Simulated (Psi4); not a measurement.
# GaH2OF (SMILES [OH][GaH][F]) at CAM-B3LYP/cc-pVDZ

What is the vertical singlet–triplet gap of GaH2OF at CAM-B3LYP/cc-pVDZ? 

The calculation is run with Psi4 1.11.

### 1 The structure to begin with

GaH2OF has 5 atoms, charge 0, and is taken as a singlet. SMILES: `[OH][GaH][F]`. Geometry: relaxed at PBE0-D4/def2-TZVP. This is one conformer, not always the lowest.

Bond lengths: O1–Ga2 1.771 Å, Ga2–F3 1.746 Å, O1–H4 0.959 Å, Ga2–H5 1.545 Å. Angles: O1–Ga2–F3 111.1°, O1–Ga2–H5 128.8°, F3–Ga2–H5 120.0°, Ga2–O1–H4 114.5°.

### 2 Energy and forces at CAM-B3LYP/cc-pVDZ

job.dat

```
memory 2200 MB

molecule molecule1 {
  0 1
  O     -1.130400    -0.588700    -0.283800
  Ga     0.383700     0.280500     0.015600
  F      0.438300     1.777800    -0.881200
  H     -1.210600    -1.420700     0.187200
  H      1.569000    -0.122600     0.920900
  symmetry c1
  no_reorient
  no_com
}

set basis cc-pVDZ
set reference rks
set puream true
set e_convergence 1e-09
set d_convergence 1e-08
set scf_type pk
set dft_radial_points 99
set dft_spherical_points 590

e, wfn = gradient('cam-b3lyp', return_wfn=True)
oeprop(wfn, 'MULLIKEN_CHARGES', 'LOWDIN_CHARGES', 'MAYER_INDICES', title='CAM-B3LYP')
print_variables()
```

On the command line:

```
psi4 -i job.dat -o job.out -n 1
```

job.out:

```text
[...]
  Running in c1 symmetry.
[...]
  Nuclear repulsion =  198.339104248547613
[...]
  Multiplicity = 1
[...]
  Nalpha       = 25
  Nbeta        = 25
[...]
    Number of basis functions: 65
[...]
   @RKS iter   1: -2100.66543736779749   -3.65564e+00   1.55949e-02 ADIIS/DIIS
[...]
   @RKS iter  11: -2101.22550674218201   -9.09495e-13   4.11701e-09 DIIS
[...]
    Orbital Energies [Eh]
    ---------------------
    Doubly Occupied:
       1A   -372.690271     2A    -46.046597     3A    -40.804154
       4A    -40.799815     5A    -40.799416     6A    -24.720134
       7A    -19.217633     8A     -5.621379     9A     -3.911385
      10A     -3.902539    11A     -3.901193    12A     -1.203791
      13A     -1.074122    14A     -0.955271    15A     -0.955216
      16A     -0.953211    17A     -0.947741    18A     -0.938718
      19A     -0.580646    20A     -0.511250    21A     -0.454601
      22A     -0.447380    23A     -0.439068    24A     -0.388560
      25A     -0.388124
[...]
  @RKS Final Energy: -2101.22550674218201
   => Energetics <=
    Nuclear Repulsion Energy =            198.3391042485476135
    One-Electron Energy =               -3323.2546335452498170
    Two-Electron Energy =                1097.0137471870095851
    DFT Exchange-Correlation Energy =     -73.3237246324897427
    Empirical Dispersion Energy =           0.0000000000000000
    VV10 Nonlocal Energy =                  0.0000000000000000
    Total Energy =                      -2101.2255067421820058
[...]
 Multipole Moments:
 ------------------------------------------------------------------------------------
     Multipole            Electronic (a.u.)      Nuclear  (a.u.)        Total (a.u.)
 ------------------------------------------------------------------------------------
 L = 1.  Multiply by 2.5417464519 to convert [e a0] to [Debye]
 Dipole X            :        -13.1830522           13.5202345            0.3371823
 Dipole Y            :        -35.8672045           34.8518410           -1.0153635
 Dipole Z            :         17.0848545          -16.2695971            0.8152574
 Magnitude           :                                                    1.3451021
[...]
  -Total Gradient:
     Atom            X                  Y                   Z
    ------   -----------------  -----------------  -----------------
       1        0.002168059249    -0.004092148226     0.003733004876
       2       -0.002975275216     0.002805105156    -0.003386030893
       3       -0.000350267639    -0.004670990359     0.002700073893
       4        0.001038987277     0.006238115802    -0.003286972695
       5        0.000198298001    -0.000283968833     0.000286486737
[...]
  Mulliken Charges: (a.u.)
   Center  Symbol    Alpha    Beta     Spin     Total
       1     O     4.19022  4.19022  0.00000 -0.38043
       2    GA    15.16810 15.16810  0.00000  0.66379
       3     F     4.68693  4.68693  0.00000 -0.37385
       4     H     0.41755  0.41755  0.00000  0.16490
       5     H     0.53720  0.53720  0.00000 -0.07441
   Total alpha = 25.00000, Total beta = 25.00000, Total charge = -0.00000
  Lowdin Charges: (a.u.)
   Center  Symbol    Alpha    Beta     Spin     Total
       1     O     4.05957  4.05957  0.00000 -0.11915
[...]
```

Wall time 98 s (1 thread of Intel Xeon Platinum 8259CL at 2.50GHz (Skylake/Cascade Lake), shared host); peak memory 0.91 GiB.

### 3 The triplet at the same level

fgah2o.in

```
memory 2200 mb

molecule {
  0 3
  O     -2.13614641    -1.11248177    -0.53630427
  Ga     0.72508791     0.53006818     0.02947973
  F      0.82826696     3.35955510    -1.66522666
  H     -2.28770245    -2.68473391     0.35375673
  H      2.96498029    -0.23168042     1.74024879
  units bohr
  symmetry c1
  no_reorient
  no_com
}

set {
  basis cc-pVDZ
  reference uks
  puream true
  e_convergence 1e-09
  d_convergence 1e-08
  scf_type pk
  dft_radial_points 99
  dft_spherical_points 590
  maxiter 100
}

energy_value, wavefunction = gradient('cam-b3lyp', return_wfn=True)
oeprop(wavefunction, 'DIPOLE', 'WIBERG_LOWDIN_INDICES', 'LOWDIN_CHARGES', title='CAM-B3LYP')
```

On the command line:

```
psi4 fgah2o.in fgah2o.out -n 1
```

fgah2o.out:

```text
[...]
  Running in c1 symmetry.
[...]
  Nuclear repulsion =  198.339104522088945
[...]
  Multiplicity = 3
[...]
  Nalpha       = 26
  Nbeta        = 24
[...]
    Number of basis functions: 65
[...]
   @UKS iter   1: -2100.28893607810141   -3.27914e+00   1.60747e-02 DIIS/ADIIS
[...]
   @UKS iter  20: -2100.97404487771792   -5.45697e-12   9.11111e-09 DIIS
[...]
   @S^2 Observed:                2.009885669E+00
[...]
    Orbital Energies [Eh]
    ---------------------
    Alpha Occupied:
       1A   -372.669072     2A    -46.027154     3A    -40.783578
       4A    -40.781301     5A    -40.780118     6A    -24.722421
       7A    -19.433813     8A     -5.601270     9A     -3.887554
      10A     -3.885051    11A     -3.881873    12A     -1.271297
      13A     -1.205105    14A     -0.940587    15A     -0.936371
      16A     -0.935920    17A     -0.929129    18A     -0.926855
      19A     -0.722934    20A     -0.636787    21A     -0.606330
      22A     -0.502685    23A     -0.456222    24A     -0.446579
      25A     -0.404438    26A     -0.148375
    Alpha Virtual:
[...]
  @UKS Final Energy: -2100.97404487771792
   => Energetics <=
    Nuclear Repulsion Energy =            198.3391045220889453
    One-Electron Energy =               -3322.0985558587190098
    Two-Electron Energy =                1096.0276035691222205
    DFT Exchange-Correlation Energy =     -73.2421971102100429
    Empirical Dispersion Energy =           0.0000000000000000
    VV10 Nonlocal Energy =                  0.0000000000000000
    Total Energy =                      -2100.9740448777179154
[...]
  -Total Gradient:
     Atom            X                  Y                   Z
    ------   -----------------  -----------------  -----------------
       1        0.081617791685     0.022969452686     0.030924179011
       2       -0.104518116090    -0.035505275431    -0.035808437669
       3        0.009843773146    -0.016290878447     0.015524596263
       4        0.004187505281     0.023566749845    -0.012280128655
       5        0.008948193009     0.005252570414     0.001688152875
[...]
 Multipole Moments:
 ------------------------------------------------------------------------------------
     Multipole            Electronic (a.u.)      Nuclear  (a.u.)        Total (a.u.)
 ------------------------------------------------------------------------------------
 L = 1.  Multiply by 2.5417464519 to convert [e a0] to [Debye]
 Dipole X            :        -14.7957655           13.5202344           -1.2755311
 Dipole Y            :        -36.6631188           34.8518410           -1.8112778
 Dipole Z            :         16.6858365          -16.2695970            0.4162395
 Magnitude           :                                                    2.2540990
[...]
```

Run time: 1.9 min. Hardware: 1 thread of Intel Xeon Platinum 8259CL at 2.50GHz (Skylake/Cascade Lake), shared host; peak memory 0.91 GiB.

### 4 Results

Level: CAM-B3LYP/cc-pVDZ.

| quantity | value |
| --- | --- |
| singlet: total energy | -2101.22551 Eh |
| singlet: dipole moment | 3.42 D |
| singlet: HOMO energy | -10.56 eV |
| singlet: LUMO energy | 0.13 eV |
| singlet: HOMO–LUMO gap | 10.69 eV |
| singlet: largest force on an atom | 0.366 eV/Å |
| triplet: total energy | -2100.97404 Eh |
| triplet: dipole moment | 5.73 D |
| triplet: HOMO energy (highest over α and β) | -4.04 eV |
| triplet: ⟨S²⟩ | 2.010 |
| triplet: largest force on an atom | 5.967 eV/Å |
| vertical energy of the triplet above the singlet | 6.843 eV |

What this shows: At this shape the triplet lies 6.84 eV (660 kJ/mol) above the singlet. The largest force (singlet) is 0.37 eV/Å: the shape isn't a stationary point for this species at this level.
